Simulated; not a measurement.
# RbSn2: candidate structures, part 3 of 3

Which of 2 starting structures gives the lowest energy for RbSn2? Each is relaxed alike.

DFT PBE, scalar-relativistic, plane waves, PAW. The steps go on from the part before.

## 7. The relaxation (candidate B)

Contents of input.yaml:

```yaml
crystal:
  lattice:
    - [0.0, 4.5353194989, 4.5353194989]
    - [4.5353194989, 0.0, 4.5353194989]
    - [4.5353194989, 4.5353194989, 0.0]
  atoms:
    - { symbol: Rb, position: [0.0, 0.0, 0.0] }
    - { symbol: Rb, position: [0.25, 0.25, 0.25] }
    - { symbol: Sn, position: [0.625, 0.625, 0.625] }
    - { symbol: Sn, position: [0.125, 0.625, 0.625] }
    - { symbol: Sn, position: [0.625, 0.625, 0.125] }
    - { symbol: Sn, position: [0.625, 0.125, 0.625] }
basis:
  ecutwfc: 420
kpoints:
  mp_grid: { grid: [8, 8, 8] }
hamiltonian:
  xc: pbe
scf:
  occupations: { method: gaussian, width: 0.1 }
output:
  forces: true
  stress: true
  eigenvalues: true
relax:
  adjacent_minimum: "off"
  f_tol: 0.01
  max_steps: 80
  cell: { stress_tol: 0.05 }
```

On the command line:

```bash
dft run input.yaml --threads 1 --pin off --max-ram 2560MiB --backend cpu --events-out ev --progress --plain --runs-dir out
```

The log of the run:

```text
Warning: RAYON_NUM_THREADS=1 ignored (pool sized by the plan → 1); use --threads N
[... 9 set-up lines as earlier in the session ...]
Crystal: 6 atoms, lattice volume = 186.575 Å³
Basis set: ecut = 420 eV, 3695 PW (Γ), exchange–correlation on 90×90×90 points (8 copies of the dense FFT grid, shifted against one another)
Bands: 45, of which v1, the nominal top of the filled ones, is band 37 counted from 1 (36 counted from 0)
Symmetry: 48 space group operations
Space group: Fd-3m (ITA 227), of the structure as read, at distance tolerance 5.7e-5 Å
k-points: 29 of 512
[... 8 set-up lines as earlier in the session ...]
SCF iter   1: F=—  HF=-30632.388298 eV  |F-HF|=—  |Δ(HF+E_count)|=         —  Δρ=1.44e-3  dr2=1.15e-2  ethr=1.77e-3  ⟨swp⟩=7.8  Hψ=5676  notcnv=0  defer=6
preconditioner: auto → Kerker (q_TF=auto, 2.339 Å⁻¹)  [metal: Δε(μ)=0.005 eV  Ē_g=17.815 eV  σ=0.100 eV  W_gap=0.03  n_scr=50 (ndim 8)  ℏωp=22.7 eV  f_vac=0.000  D(μ)=4.63/eV (n_scr^D=26)]
SCF iter   2: F=—  HF=-30632.384052 eV  |F-HF|=—  |Δ(HF+E_count)|=   4.25e-3  Δρ=1.01e-3  dr2=6.37e-3  ethr=1.55e-5  ⟨swp⟩=2.8  Hψ=2604  notcnv=0  defer=12
SCF iter   3: F=—  HF=-30632.382642 eV  |F-HF|=—  |Δ(HF+E_count)|=   1.41e-3  Δρ=5.82e-4  dr2=8.27e-4  ethr=8.60e-6  ⟨swp⟩=2.1  Hψ=2193  notcnv=0  defer=12
SCF iter   4: F=—  HF=-30632.382237 eV  |F-HF|=—  |Δ(HF+E_count)|=   4.04e-4  Δρ=3.32e-4  dr2=2.18e-4  ethr=1.12e-6  ⟨swp⟩=3.0  Hψ=2158  notcnv=0  defer=12
SCF iter   5: F=—  HF=-30632.382150 eV  |F-HF|=—  |Δ(HF+E_count)|=   8.77e-5  Δρ=1.80e-4  dr2=6.37e-5  ethr=2.94e-7  ⟨swp⟩=2.0  Hψ=2240  notcnv=0  defer=12
SCF iter   6: F=—  HF=-30632.382201 eV  |F-HF|=—  |Δ(HF+E_count)|=   5.17e-5  Δρ=9.12e-5  dr2=1.36e-5  ethr=8.61e-8  ⟨swp⟩=3.0  Hψ=2197  notcnv=0  defer=12
SCF iter   7: F=—  HF=-30632.382195 eV  |F-HF|=—  |Δ(HF+E_count)|=   6.51e-6  Δρ=3.27e-5  dr2=1.63e-6  ethr=1.84e-8  ⟨swp⟩=2.0  Hψ=2240  notcnv=0  defer=12
SCF iter   8: F=-30632.382194 eV  HF=-30632.382194 eV  |F-HF|=8.36e-8  |Δ(HF+E_count)|=   9.01e-7  Δρ=6.71e-6  dr2=7.22e-8  ethr=1.35e-10  ⟨swp⟩=9.8  Hψ=7556  notcnv=0
SCF 1 converged in 8 iterations: F = -30632.382194 eV  dr2 = 7.22e-8
relax step   1: F+E_penalty+E_count = -30632.38219389 eV  Δ(F+E_penalty+E_count) = +0.000e0 eV  max|allowed force component| = 1.619e-17 eV/Å  Δτ_max = 0.0000 Å  P = +2.623 GPa  Ω = 186.575 Å³  (8 SCF iters, dr2 threshold 1.00e-7 eV, accepted)
Crystal: 6 atoms, lattice volume = 199.766 Å³
Basis set: ecut = 420 eV, 3839 PW (Γ), exchange–correlation on 90×90×90 points (8 copies of the dense FFT grid, shifted against one another)
[... 2 set-up lines as earlier in the session ...]
iter 1 solved again at ethr=1.03e-5 eV; its pass at ethr=3.10e-3 eV (dr2=7.65e-3 eV) is discarded
SCF iter   1: F=—  HF=-30632.504072 eV  |F-HF|=—  |Δ(HF+E_count)|=         —  Δρ=1.46e-3  dr2=7.85e-3  ethr=1.03e-5  ⟨swp⟩=1.7  Hψ=7763  notcnv=0
preconditioner: auto → Kerker (q_TF=auto, 2.312 Å⁻¹)  [metal: Δε(μ)=0.029 eV  Ē_g=17.733 eV  σ=0.100 eV  W_gap=0.16  n_scr=50 (ndim 8)  ℏωp=22.0 eV  f_vac=0.000  D(μ)=5.21/eV (n_scr^D=26)]
SCF iter   2: F=—  HF=-30632.502746 eV  |F-HF|=—  |Δ(HF+E_count)|=   1.33e-3  Δρ=9.80e-4  dr2=3.67e-3  ethr=1.03e-5  ⟨swp⟩=1.0  Hψ=1306  notcnv=0
SCF iter   3: F=—  HF=-30632.501790 eV  |F-HF|=—  |Δ(HF+E_count)|=   9.56e-4  Δρ=1.80e-4  dr2=2.37e-4  ethr=4.96e-6  ⟨swp⟩=2.0  Hψ=1553  notcnv=0
SCF iter   4: F=—  HF=-30632.501779 eV  |F-HF|=—  |Δ(HF+E_count)|=   1.11e-5  Δρ=8.64e-5  dr2=3.75e-5  ethr=3.20e-7  ⟨swp⟩=2.0  Hψ=1563  notcnv=0
SCF iter   5: F=—  HF=-30632.501769 eV  |F-HF|=—  |Δ(HF+E_count)|=   9.96e-6  Δρ=2.55e-5  dr2=3.79e-6  ethr=5.07e-8  ⟨swp⟩=2.0  Hψ=1462  notcnv=0
SCF iter   6: F=-30632.501768 eV  HF=-30632.501768 eV  |F-HF|=8.95e-8  |Δ(HF+E_count)|=   3.25e-7  Δρ=6.17e-6  dr2=9.85e-8  ethr=8.11e-10  ⟨swp⟩=10.0  Hψ=6616  notcnv=0
SCF 2 converged in 6 iterations: F = -30632.501768 eV  dr2 = 9.85e-8
relax step   2: F+E_penalty+E_count = -30632.50176843 eV  Δ(F+E_penalty+E_count) = -1.196e-1 eV  max|allowed force component| = 4.240e-17 eV/Å  Δτ_max = 0.0000 Å  P = +0.449 GPa  Ω = 199.766 Å³  energy of the carried Pulay correction = -1.337e-3 eV  (6 SCF iters, dr2 threshold 6.00e-7 eV, accepted)
Crystal: 6 atoms, lattice volume = 202.729 Å³
iter 1 solved again at ethr=2.16e-7 eV; its pass at ethr=3.10e-3 eV (dr2=1.60e-4 eV) is discarded
SCF iter   1: F=—  HF=-30632.506278 eV  |F-HF|=—  |Δ(HF+E_count)|=         —  Δρ=3.00e-4  dr2=3.67e-4  ethr=2.16e-7  ⟨swp⟩=3.0  Hψ=7433  notcnv=0
eigensolver tolerance schedule calibrated: the retry pair's looser diagonalisation under-reported the residual by θ = 0.56 (0.14/decade); ethr = c·dr2/N_el runs at the constant in force after the calibration composes with the one it found (an armed cap, an earlier calibration), c = 5.4e-2
preconditioner: auto → Kerker (q_TF=auto, 2.306 Å⁻¹)  [metal: Δε(μ)=0.021 eV  Ē_g=17.669 eV  σ=0.100 eV  W_gap=0.12  n_scr=50 (ndim 8)  ℏωp=21.8 eV  f_vac=0.000  D(μ)=5.35/eV (n_scr^D=26)]
SCF iter   2: F=—  HF=-30632.506214 eV  |F-HF|=—  |Δ(HF+E_count)|=   6.37e-5  Δρ=1.99e-4  dr2=1.69e-4  ethr=2.16e-7  ⟨swp⟩=2.7  Hψ=2059  notcnv=0
SCF iter   3: F=—  HF=-30632.506167 eV  |F-HF|=—  |Δ(HF+E_count)|=   4.77e-5  Δρ=4.10e-5  dr2=1.40e-5  ethr=1.24e-7  ⟨swp⟩=2.0  Hψ=1557  notcnv=0
SCF iter   4: F=—  HF=-30632.506162 eV  |F-HF|=—  |Δ(HF+E_count)|=   4.43e-6  Δρ=1.99e-5  dr2=1.95e-6  ethr=1.03e-8  ⟨swp⟩=3.0  Hψ=2572  notcnv=0
SCF iter   5: F=-30632.506162 eV  HF=-30632.506162 eV  |F-HF|=3.68e-8  |Δ(HF+E_count)|=   5.18e-7  Δρ=5.68e-6  dr2=1.72e-7  ethr=3.71e-10  ⟨swp⟩=8.3  Hψ=6189  notcnv=0
SCF 3 converged in 5 iterations: F = -30632.506162 eV  dr2 = 1.72e-7
relax step   3: F+E_penalty+E_count = -30632.50616168 eV  Δ(F+E_penalty+E_count) = -4.393e-3 eV  max|allowed force component| = 6.630e-17 eV/Å  Δτ_max = 0.0000 Å  P = +0.062 GPa  Ω = 202.729 Å³  energy of the carried Pulay correction = -1.625e-3 eV  (5 SCF iters, dr2 threshold 5.05e-7 eV, accepted)
Crystal: 6 atoms, lattice volume = 203.212 Å³
Basis set: ecut = 420 eV, 3943 PW (Γ), exchange–correlation on 90×90×90 points (8 copies of the dense FFT grid, shifted against one another)
iter 1 solved again at ethr=8.96e-9 eV; its pass at ethr=3.10e-3 eV (dr2=6.63e-6 eV) is discarded
SCF iter   1: F=—  HF=-30632.506216 eV  |F-HF|=—  |Δ(HF+E_count)|=         —  Δρ=4.73e-5  dr2=1.07e-5  ethr=8.96e-9  ⟨swp⟩=3.2  Hψ=6534  notcnv=0
preconditioner: auto → Kerker (q_TF=auto, 2.306 Å⁻¹)  [metal: Δε(μ)=0.020 eV  Ē_g=17.657 eV  σ=0.100 eV  W_gap=0.11  n_scr=50 (ndim 8)  ℏωp=21.8 eV  f_vac=0.000  D(μ)=5.37/eV (n_scr^D=26)]
SCF iter   2: F=—  HF=-30632.506213 eV  |F-HF|=—  |Δ(HF+E_count)|=   2.53e-6  Δρ=3.20e-5  dr2=5.16e-6  ethr=8.96e-9  ⟨swp⟩=2.1  Hψ=1545  notcnv=0
SCF iter   3: F=—  HF=-30632.506212 eV  |F-HF|=—  |Δ(HF+E_count)|=   1.60e-6  Δρ=8.72e-6  dr2=6.03e-7  ethr=6.97e-9  ⟨swp⟩=2.0  Hψ=1535  notcnv=0
SCF iter   4: F=—  HF=-30632.506212 eV  |F-HF|=—  |Δ(HF+E_count)|=   2.05e-7  Δρ=4.35e-6  dr2=8.68e-8  ethr=8.16e-10  ⟨swp⟩=2.4  Hψ=1976  notcnv=0
SCF iter   5: F=-30632.506212 eV  HF=-30632.506212 eV  |F-HF|=1.27e-10  |Δ(HF+E_count)|=   2.20e-8  Δρ=1.17e-6  dr2=5.46e-9  ethr=1.30e-11  ⟨swp⟩=4.8  Hψ=5693  notcnv=0
SCF 4 converged in 5 iterations: F = -30632.506212 eV  dr2 = 5.46e-9
relax step   4: F+E_penalty+E_count = -30632.50621157 eV  Δ(F+E_penalty+E_count) = -4.989e-5 eV  max|allowed force component| = 6.708e-17 eV/Å  Δτ_max = 0.0000 Å  P = +0.002 GPa  Ω = 203.212 Å³  energy of the carried Pulay correction = -1.672e-3 eV  (5 SCF iters, dr2 threshold 9.63e-9 eV, accepted)
[... 1 set-up line as earlier in the session ...]
iter 1 solved again at ethr=3.29e-7 eV; its pass at ethr=3.10e-3 eV (dr2=2.44e-4 eV) is discarded
SCF iter   1: F=—  HF=-30632.507859 eV  |F-HF|=—  |Δ(HF+E_count)|=         —  Δρ=6.29e-5  dr2=1.32e-6  ethr=3.29e-7  ⟨swp⟩=4.6  Hψ=9665  notcnv=0
preconditioner: auto → Kerker (q_TF=auto, 2.306 Å⁻¹)  [metal: Δε(μ)=0.020 eV  Ē_g=17.655 eV  σ=0.100 eV  W_gap=0.11  n_scr=50 (ndim 8)  ℏωp=21.8 eV  f_vac=0.000  D(μ)=5.37/eV (n_scr^D=26)]
SCF iter   2: F=—  HF=-30632.507792 eV  |F-HF|=—  |Δ(HF+E_count)|=   6.72e-5  Δρ=3.08e-5  dr2=3.26e-7  ethr=1.78e-9  ⟨swp⟩=2.0  Hψ=2351  notcnv=0
SCF iter   3: F=—  HF=-30632.507793 eV  |F-HF|=—  |Δ(HF+E_count)|=   7.19e-7  Δρ=7.59e-6  dr2=4.43e-8  ethr=4.41e-10  ⟨swp⟩=2.0  Hψ=2323  notcnv=0
SCF iter   4: F=—  HF=-30632.507793 eV  |F-HF|=—  |Δ(HF+E_count)|=   3.49e-8  Δρ=6.15e-7  dr2=1.29e-9  ethr=5.98e-11  ⟨swp⟩=2.0  Hψ=1570  notcnv=0
SCF iter   5: F=—  HF=-30632.507793 eV  |F-HF|=—  |Δ(HF+E_count)|=  1.09e-10  Δρ=1.80e-7  dr2=3.40e-10  ethr=1.75e-12  ⟨swp⟩=3.0  Hψ=2356  notcnv=0
SCF iter   6: F=-30632.507793 eV  HF=-30632.507793 eV  |F-HF|=1.09e-11  |Δ(HF+E_count)|=  1.02e-10  Δρ=5.93e-8  dr2=1.36e-11  ethr=1.00e-12  ⟨swp⟩=5.6  Hψ=5941  notcnv=0
SCF 5 converged in 6 iterations: F = -30632.507793 eV  dr2 = 1.36e-11
relax step   5: F+E_penalty+E_count = -30632.50779292 eV  Δ(F+E_penalty+E_count) = -1.581e-3 eV  max|allowed force component| = 7.016e-17 eV/Å  Δτ_max = 0.0000 Å  P = -0.001 GPa  Ω = 203.212 Å³  stress off target by 7.25e-4 GPa  SCF on the basis re-selected at this cell (its energy is not comparable with the rows above)  (6 SCF iters)
basis re-selected at this cell: Δ(F+E_penalty+E_count) = -1.581e-3 eV, ΔP = -0.003 GPa vs the last step (what re-selecting the basis moved, of the pressure what is left beyond the Pulay correction that the steps carried, after the strain that the cell walked since its last selection, with what the two solves' SCF thresholds leave and, on support functions, any second-order correction that the steps lacked; it is no measure of the basis error at this ecutwfc). This SCF's stress stands 7.25e-4 GPa from its target on what of the cell is left free (relax.cell.stress_tol is 5.00e-2 GPa) and its largest allowed force component is 7.02e-17 eV/Å (relax.f_tol is 1.00e-2 eV/Å): within both
SCF converged after 6 iterations
Free energy (F): -30632.507793 eV
Harris-Foulkes:  -30632.507793 eV  (|F-HF|=1.09e-11)
Internal energy: -30632.480942 eV  (E = F + TS)
E sigma→0 (E₀):  -30632.494368 eV
Entropy (-TS):   -0.026851 eV (-4.475 meV/atom)
Fermi energy:    7.539335 eV
--- Per-component energies (eV) ---
  E_band       = -594.196103
  E_kinetic    = 1129.831420
  E_local      = -5425.367191  (includes V_loc(G=0)·N_el)
  E_nonlocal   = 216.250736
  E_hartree    = 2816.646759
  E_xc         = -1791.192571
  E_vxc        = -657.456437  (∫ρ·V_xc dr)
  E_paw        = -21778.455080  (= ΣΔE_a)
  E_vpaw       = -1490.748095  (= ΣTr[D̂ρ^β])
  E_aug_tail   = -0.000003  (compensation charges beyond the density's cutoff)
  E_ewald      = -5800.195012
  E_smearing   = -0.026851  (= −TS)
  E_closure    = -0.000000  (closes the sum)
  Σ components = -30632.507793   (vs F -30632.507793, Δ=0.00e0)
--- Forces (eV/Å), atoms counted from 1 ---
  atom   1  Rb     0.00000000     0.00000000     0.00000000
  atom   2  Rb    -0.00000000    -0.00000000    -0.00000000
  atom   3  Sn    -0.00000000     0.00000000     0.00000000
  atom   4  Sn    -0.00000000     0.00000000     0.00000000
  atom   5  Sn    -0.00000000     0.00000000    -0.00000000
  atom   6  Sn    -0.00000000     0.00000000    -0.00000000
  max |Σ_I F_I| component: 2.31e-17 eV/Å
--- Stress (GPa, compression-positive) ---
       -0.000725      -0.000000      -0.000000
       -0.000000      -0.000725      -0.000000
       -0.000000      -0.000000      -0.000725
  P = ⅓ Tr σ = -0.0007 GPa (-0.007 kbar)
--- Band table (eV; the first three rows and the last of 29) ---
  k-point 0: bands = ["-19.7142", "-19.6642", "-13.6339", "-13.5782", "-13.5782", "-13.5782", "-13.5765", "-13.5765", "-13.4936", "-13.4936", "-13.4936", "-13.4503", "-13.4503", "-13.4503", "-13.4447", "-13.4447", "-13.4332", "-13.4332", "-13.4332", "-13.3692", "-13.3692", "-13.3692", "-3.9539", "-3.9539", "-3.9539", "-3.7755", "-3.7755", "-3.7755", "-1.6325", "2.3578", "2.3578", "2.3578", "3.6687", "5.5913", "5.5913", "5.5913", "6.4355", "6.4355", "9.5474", "11.7759", "11.7759", "11.7759", "12.2573", "12.2573", "12.2573"]
  k-point 1: bands = ["-19.7128", "-19.6656", "-13.6292", "-13.5767", "-13.5767", "-13.5764", "-13.5703", "-13.5703", "-13.4934", "-13.4920", "-13.4920", "-13.4516", "-13.4516", "-13.4503", "-13.4455", "-13.4455", "-13.4397", "-13.4339", "-13.4339", "-13.3758", "-13.3758", "-13.3692", "-3.9649", "-3.9610", "-3.9610", "-3.7811", "-3.7689", "-3.7689", "-1.5481", "1.9088", "2.3178", "2.3178", "4.0989", "5.6610", "5.6871", "5.6871", "6.5384", "6.5384", "9.8167", "11.4451", "11.4766", "11.4766", "11.8859", "11.8859", "12.2854"]
  k-point 2: bands = ["-19.7089", "-19.6695", "-13.6179", "-13.5752", "-13.5752", "-13.5695", "-13.5505", "-13.5505", "-13.4931", "-13.4875", "-13.4875", "-13.4577", "-13.4570", "-13.4570", "-13.4503", "-13.4466", "-13.4466", "-13.4366", "-13.4366", "-13.3932", "-13.3932", "-13.3692", "-4.0010", "-3.9764", "-3.9764", "-3.7809", "-3.7550", "-3.7550", "-1.3199", "1.2043", "2.2287", "2.2287", "4.5255", "5.8901", "5.8901", "6.1717", "6.8781", "6.8781", "10.3883", "10.3883", "10.4622", "10.8622", "11.4242", "11.9496", "11.9496"]
  k-point 28: bands = ["-19.6892", "-19.6892", "-13.5602", "-13.5602", "-13.5579", "-13.5579", "-13.5031", "-13.5031", "-13.4977", "-13.4977", "-13.4766", "-13.4766", "-13.4759", "-13.4759", "-13.4581", "-13.4581", "-13.4484", "-13.4484", "-13.4352", "-13.4352", "-13.4136", "-13.4136", "-4.0649", "-4.0649", "-3.8816", "-3.8816", "-3.7083", "-3.7083", "-0.2872", "-0.2872", "1.9071", "1.9071", "6.1744", "6.1744", "6.4134", "6.4134", "8.3120", "8.3120", "8.4977", "8.4977", "10.6724", "10.6724", "11.3496", "11.3496", "11.9686"]
--- Relaxed structure (4 steps of the walk, 4 accepted, 1 SCFs on fresh bases) ---
  F+E_penalty+E_count = -30632.50779292 eV   max|allowed force component| = 7.016e-17 eV/Å   (the final SCF, on the basis selected at the relaxed cell)
  cell:  # Å, volume = 203.2119 Å³
    - [8.598441025411368e-35, 4.666304221488322, 4.666304221488322]
    - [4.666304221488322, -1.6878420578866702e-34, 4.666304221488322]
    - [4.666304221488322, 4.666304221488322, 2.5476860164477963e-35]
  atoms:
    - { symbol: Rb, position: [-2.0412390058490924e-35, -2.571131750031125e-36, -3.0162416551440547e-35] }
    - { symbol: Rb, position: [0.25, 0.25, 0.25] }
    - { symbol: Sn, position: [0.6250000000000001, 0.6250000000000001, 0.6250000000000001] }
    - { symbol: Sn, position: [0.1250000000000001, 0.6250000000000001, 0.6250000000000001] }
    - { symbol: Sn, position: [0.6250000000000001, 0.6250000000000001, 0.1250000000000001] }
    - { symbol: Sn, position: [0.6250000000000001, 0.1250000000000001, 0.6250000000000001] }
```

It took 75 s on 1 thread of Arm Neoverse V2, shared host; peak memory 0.53 GiB.

Relaxation path:

| step | energy from step 1 (eV/cell) | largest force component (eV/Å) | pressure (GPa) | volume (Å³) |
| --- | --- | --- | --- | --- |
| 1 | 0.0000 | 0.0000 | 2.62 | 186.58 |
| 2 | -0.1196 | 0.0000 | 0.45 | 199.77 |
| 3 | -0.1240 | 0.0000 | 0.06 | 202.73 |
| 4 | -0.1240 | 0.0000 | 0.00 | 203.21 |
| 5 | -0.1256 | 0.0000 | 0.00 | 203.21 |

Step 1 is the start. Step 5 repeats the geometry before it on a plane-wave basis chosen anew for that cell, so its energy need not be comparable with the rows above.

Lengths and angles in the start's conventional setting:

|  | before | after | change |
| --- | --- | --- | --- |
| a (Å) | 9.071 | 9.333 | +2.9 % |
| b (Å) | 9.071 | 9.333 | +2.9 % |
| c (Å) | 9.071 | 9.333 | +2.9 % |
| volume (Å³/atom) | 31.10 | 33.87 | +8.9 % |
| shortest distance (Å) | 3.207 | 3.300 | +2.9 % |
| space group (0.01 Å) | Fd-3m | Fd-3m | same |

The run keeps the 48 symmetry operations of the start, so it could not have lowered the symmetry.

## 8. Changing settings: mp_grid.shift [0.5, 0.5, 0.5], preconditioner kerker_dos

Contents of input.yaml:

```yaml
crystal:
  lattice:
    - [0.0, 4.6663042215, 4.6663042215]
    - [4.6663042215, 0.0, 4.6663042215]
    - [4.6663042215, 4.6663042215, 0.0]
  atoms:
    - { symbol: Rb, position: [0.0, 0.0, 0.0] }
    - { symbol: Rb, position: [0.25, 0.25, 0.25] }
    - { symbol: Sn, position: [0.625, 0.625, 0.625] }
    - { symbol: Sn, position: [0.125, 0.625, 0.625] }
    - { symbol: Sn, position: [0.625, 0.625, 0.125] }
    - { symbol: Sn, position: [0.625, 0.125, 0.625] }
basis:
  ecutwfc: 420
kpoints:
  mp_grid: { grid: [8, 8, 8], shift: [0.5, 0.5, 0.5] }
hamiltonian:
  xc: pbe
scf:
  occupations: { method: gaussian, width: 0.1 }
  mixing: { preconditioner: kerker_dos }
output:
  forces: true
  eigenvalues: true
  stress: true
```

On the command line:

```bash
dft run input.yaml --threads 1 --pin off --max-ram 2560MiB --backend cpu --events-out ev --progress --plain --runs-dir out
```

The log of the run (excerpt; [...] marks lines left out):

```text
Warning: crystal.symmetry: narrowed to the stabiliser of the k-point mesh — unitary ops 48 → 12; excluded 36 operations that carry a point of the 8×8×8 mesh (shift [0.5, 0.5, 0.5]) off the mesh (the run samples exactly the mesh kpoints.mp_grid names, as under crystal.symmetry.detect: [...]
Warning: RAYON_NUM_THREADS=1 ignored (pool sized by the plan → 1); use --threads N
[...]
[... 3 set-up lines as earlier in the session ...]
[...]
Fermi energy:    7.704106 eV
[...]
--- Forces (eV/Å), atoms counted from 1 ---
  atom   1  Rb     0.01501469     0.01501469     0.01501469
  atom   2  Rb    -0.01501469    -0.01501469    -0.01501469
  atom   3  Sn     0.00000000     0.00000000     0.00000000
  atom   4  Sn     0.00000000     0.00000000     0.00000000
  atom   5  Sn     0.00000000     0.00000000     0.00000000
  atom   6  Sn    -0.00000000    -0.00000000    -0.00000000
[...]
--- Stress (GPa, compression-positive) ---
        0.008154      -0.284039      -0.284039
       -0.284039       0.008154      -0.284039
       -0.284039      -0.284039       0.008154
  P = ⅓ Tr σ = 0.0082 GPa (0.082 kbar)
--- Band table (eV; the first three rows and the last of 60) ---
[...]
```

It took 28 s on 1 thread of Arm Neoverse V2, shared host; peak memory 0.64 GiB.

| run | ending | energy change | pressure (GPa) | gap (eV) | force (eV/Å) | cycles | time |
| --- | --- | --- | --- | --- | --- | --- | --- |
| step 7 | converged | 0 | 0.0 | 0.00 | 0.00 | - | 75 s |
| variant | converged | +4.4 meV/atom | 0.0 | 0.00 | 0.03 | 7 | 28 s |

Changing the k-point mesh and mixing moves the energy by +4.4 meV/atom, and the largest force goes from 0.00 to 0.03 eV/Å. Sampling errors of the energy have no fixed sign. Of the settings changed, the mesh is the one that moves energies this far.

## 9. Second relaxation (candidate B)

Edit input.yaml of step 7 so:

```diff
@@ -2,5 +2,5 @@
   lattice:
-    - [0.0, 4.5353194989, 4.5353194989]
-    - [4.5353194989, 0.0, 4.5353194989]
-    - [4.5353194989, 4.5353194989, 0.0]
+    - [0.0, 4.6663042215, 4.6663042215]
+    - [4.6663042215, 0.0, 4.6663042215]
+    - [4.6663042215, 4.6663042215, 0.0]
   atoms:
```

On the command line:

```bash
dft run input.yaml --threads 1 --pin off --max-ram 2560MiB --backend cpu --events-out ev --progress --plain --runs-dir out
```

The log of the run (excerpt; [...] marks lines left out):

```text
Warning: RAYON_NUM_THREADS=1 ignored (pool sized by the plan → 1); use --threads N
[...]
[... 4 set-up lines as earlier in the session ...]
[...]
Crystal: 6 atoms, lattice volume = 203.212 Å³
[...]
  cell:  # Å, volume = 203.2119 Å³
    - [0.0, 4.6663042215, 4.6663042215]
    - [4.6663042215, 0.0, 4.6663042215]
    - [4.6663042215, 4.6663042215, 0.0]
  atoms:
    - { symbol: Rb, position: [0.0, 0.0, 0.0] }
    - { symbol: Rb, position: [0.25, 0.25, 0.25] }
    - { symbol: Sn, position: [0.625, 0.625, 0.625] }
    - { symbol: Sn, position: [0.12499999999999989, 0.625, 0.625] }
    - { symbol: Sn, position: [0.625, 0.625, 0.12499999999999989] }
    - { symbol: Sn, position: [0.625, 0.12499999999999989, 0.625] }
```

Run time: 34 s. Hardware: 1 thread of Arm Neoverse V2, shared host; peak memory 0.53 GiB.

Relaxation path:

| step | E - E(step 1) (eV/cell) | largest force component (eV/Å) | pressure (GPa) | volume (Å³) |
| --- | --- | --- | --- | --- |
| 1 | 0.0000 | 0.0000 | 0.00 | 203.21 |
| 2 | 0.0000 | 0.0000 | 0.00 | 203.21 |

Step 1 is the start. Step 2 repeats the geometry before it on a plane-wave basis chosen anew for that cell, so its energy need not be comparable with the rows above.

Lengths and angles in the start's conventional setting:

|  | before | after | change |
| --- | --- | --- | --- |
| a (Å) | 9.333 | 9.333 | 0.0 % |
| b (Å) | 9.333 | 9.333 | 0.0 % |
| c (Å) | 9.333 | 9.333 | 0.0 % |
| volume (Å³/atom) | 33.87 | 33.87 | 0.0 % |
| shortest distance (Å) | 3.300 | 3.300 | 0.0 % |
| space group (0.01 Å) | Fd-3m | Fd-3m | same |

The run keeps the 48 symmetry operations of the start, so it could not have lowered the symmetry.

## 10. Results

The summary covers parts 1 to 3.

Formation energies count from the elements, computed with the same settings in runs not shown here.

| candidate | start | space group at the end | atoms | volume (Å³/atom) | energy above the lowest (meV/atom) | gap on the mesh (eV) | formation energy (eV/atom) |
| --- | --- | --- | --- | --- | --- | --- | --- |
| B | cubic Laves (C15) type (Fd-3m, No. 227) | Fd-3m | 6 | 33.87 | 0.0 | 0.00 | -0.157 |
| A | marcasite type (Pnnm, No. 58) | Pnnm | 6 | 49.11 | 278.5 | 0.00 | +0.121 |

What this shows: B (Fd-3m) is lowest, 279 meV/atom under A. Other structures, not tried here, may lie lower. With -0.16 eV/atom the lowest lies under the elements, which doesn't yet make it stable against other compounds of them.
